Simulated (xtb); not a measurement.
# PtAs2H6Cl2 (SMILES [Cl][Pt]([Cl])(<-[AsH3])<-[AsH3]) at GFN2-xTB

Wanted: a geometry optimisation of PtAs2H6Cl2. 

The results are computed with xtb 6.7.1 later snapshot.

6 further runs of the same task are left out: 6 set aside as unsound or not needed.

### 1 The molecule

PtAs2H6Cl2: 11 atoms, total charge 0, spin state singlet. SMILES: `[Cl][Pt]([Cl])(<-[AsH3])<-[AsH3]`. All atoms were displaced at random from a relaxed shape. The run starts from this shape.

Bond lengths: Pt1–Cl2 2.298 Å, Pt1–Cl3 2.346 Å, Pt1–As4 2.281 Å, Pt1–As8 2.376 Å, As4–H5 1.536 Å, As4–H6 1.548 Å, As4–H7 1.493 Å, As8–H9 1.500 Å, As8–H10 1.377 Å, As8–H11 1.617 Å. Some angles: Cl2–Pt1–Cl3 92.6°, Cl2–Pt1–As4 168.9°, Cl2–Pt1–As8 74.5°, Cl3–Pt1–As4 77.7°, Cl3–Pt1–As8 167.1°, As4–Pt1–As8 115.1°, Pt1–As4–H5 121.6°, Pt1–As4–H6 115.2°, Pt1–As4–H7 138.0°, Pt1–As8–H9 126.6°.

### 2 A structure relaxation at GFN2-xTB

struc.xyz

```xyz
11

Pt     0.48230     0.53779    -0.28561
Cl     2.62933     0.35722    -1.08598
Cl     0.27201     2.74880    -1.04059
As    -1.70178     1.00300     0.17831
H     -2.63538     1.62001    -0.87375
H     -1.93237     2.21003     1.12021
H     -2.83434     0.38004     0.92461
As     1.18969    -1.65625     0.28788
H      0.35302    -2.72931     0.91802
H      2.38372    -1.82835     0.95276
H      1.73571    -2.56691    -0.93201
```

Command:

```
xtb struc.xyz -o normal --gfn 2 > xtb.out 2> xtb.err
```

What it wrote:

```text
* xtb version 6.7.1
[...]
          :  # basis functions                  56          :
[...]
          :  # electrons                        40          :
[...]
          :  Hamiltonian                  GFN2-xTB          :
[...]
          :  net charge                          0          :
          :  unpaired electrons                  0          :
[...]
   *** convergence criteria satisfied after 15 iterations ***
[...]
   *** GEOMETRY OPTIMIZATION CONVERGED AFTER 11 ITERATIONS ***
[...]
   *** convergence criteria satisfied after 3 iterations ***
[...]
         ::                     SUMMARY                     ::
         :::::::::::::::::::::::::::::::::::::::::::::::::::::
         :: total energy             -21.511642075761 Eh    ::
         :: gradient norm              0.000519029430 Eh/a0 ::
         :: HOMO-LUMO gap              2.296761514350 eV    ::
         ::.................................................::
         :: SCC energy               -21.558477259236 Eh    ::
         :: -> isotropic ES            0.028689573650 Eh    ::
         :: -> anisotropic ES         -0.000173691382 Eh    ::
         :: -> anisotropic XC          0.001871520797 Eh    ::
         :: -> dispersion             -0.011954236925 Eh    ::
         :: repulsion energy           0.046835183475 Eh    ::
         :: add. restraining           0.000000000000 Eh    ::
         :: total charge               0.000000000000 e     ::
         :::::::::::::::::::::::::::::::::::::::::::::::::::::
[...]
        20        2.0000           -0.3781262             -10.2893 (HOMO)
        21                         -0.2937218              -7.9926 (LUMO)
[...]
     #   Z          covCN         q      C6AA      α(0)
     1  78          3.587    -0.071   351.157    35.309
     2  17          1.309    -0.219   106.110    15.760
     3  17          1.309    -0.219   106.094    15.758
     4  33          4.342     0.130   210.447    26.583
     5   1          0.974     0.054     2.266     2.353
     6   1          0.974     0.054     2.270     2.354
     7   1          0.970     0.017     2.769     2.600
     8  33          4.343     0.130   210.450    26.583
     9   1          0.970     0.017     2.773     2.602
    10   1          0.974     0.054     2.268     2.354
    11   1          0.974     0.053     2.273     2.356
[...]
     #   Z sym  total        # sym  WBO       # sym  WBO       # sym  WBO
 ---------------------------------------------------------------------------
     1  78      3.600 --     3      0.889     2      0.887     4      0.787
                             8      0.785
     2  17      1.289 --     1      0.887     8      0.280
     3  17      1.290 --     1      0.889     4      0.280
     4  33      3.836 --     5      0.920     6      0.920     7      0.901
                             1      0.787     3      0.280
     5   1      0.990 --     4      0.920
     6   1      0.990 --     4      0.920
     7   1      0.981 --     4      0.901
     8  33      3.836 --    11      0.920    10      0.920     9      0.901
                             1      0.785     2      0.280
     9   1      0.981 --     8      0.901
    10   1      0.990 --     8      0.920
[...]
molecular dipole:
                 x           y           z       tot (Debye)
 q only:       -1.532      -1.602       1.127
   full:       -1.333      -1.393       0.982       5.499
molecular quadrupole (traceless):
[...]
          | TOTAL ENERGY              -21.511642075761 Eh   |
          | GRADIENT NORM               0.000519029430 Eh/α |
          | HOMO-LUMO GAP               2.296761514350 eV   |
           -------------------------------------------------
[...]
```

Standard error:

```text
normal termination of xtb
```

It took 0.16 s on 1 thread of Arm Neoverse V1, shared host.

Steps, from the record of the run:

| step | energy from the first frame kept (eV) |
| --- | --- |
| 0 | 0.0000 |
| 1 | -0.3990 |
| 2 | -0.4241 |
| 3 | -0.4350 |
| 4 | -0.4352 |
| 5 | -0.4451 |
| 6 | -0.4440 |
| 7 | -0.4454 |
| 8 | -0.4454 |
| 9 | -0.4456 |
| 10 | -0.4456 |

After the run. Bond lengths: Pt1–Cl2 2.280 Å, Pt1–Cl3 2.278 Å, Pt1–As4 2.373 Å, Pt1–As8 2.374 Å, As4–H5 1.476 Å, As4–H6 1.476 Å, As4–H7 1.514 Å, As8–H9 1.514 Å, As8–H10 1.476 Å, As8–H11 1.476 Å. Some angles: Cl2–Pt1–Cl3 95.7°, Cl2–Pt1–As4 170.2°, Cl2–Pt1–As8 74.4°, Cl3–Pt1–As4 74.5°, Cl3–Pt1–As8 170.1°, As4–Pt1–As8 115.4°, Pt1–As4–H5 118.1°, Pt1–As4–H6 118.0°, Pt1–As4–H7 130.5°, Pt1–As8–H9 130.5°.

### 3 What came out

Level: GFN2-xTB.

| quantity | value |
| --- | --- |
| total energy at the end | -21.51164 Eh |
| dipole moment | 5.50 D |
| HOMO energy | -10.29 eV |
| LUMO energy | -7.99 eV |
| HOMO–LUMO gap | 2.30 eV |
| dispersion energy | -31.39 kJ/mol |
| mean polarisability (D4 model) | 134.6 bohr³ |

What this shows: At the final geometry: Bond lengths: Pt1–Cl2 2.280 Å, Pt1–Cl3 2.278 Å, Pt1–As4 2.373 Å, Pt1–As8 2.374 Å, As4–H5 1.476 Å, As4–H6 1.476 Å, As4–H7 1.514 Å, As8–H9 1.514 Å, As8–H10 1.476 Å, As8–H11 1.476 Å. Some angles: Cl2–Pt1–Cl3 95.7°, Cl2–Pt1–As4 170.2°, Cl2–Pt1–As8 74.4°, Cl3–Pt1–As4 74.5°, Cl3–Pt1–As8 170.1°, As4–Pt1–As8 115.4°, Pt1–As4–H5 118.1°, Pt1–As4–H6 118.0°, Pt1–As4–H7 130.5°, Pt1–As8–H9 130.5°. The optimisation took 11 steps and changed the energy by -0.446 eV. Mulliken charges run from -0.22 on Cl2 to +0.13 on As4.
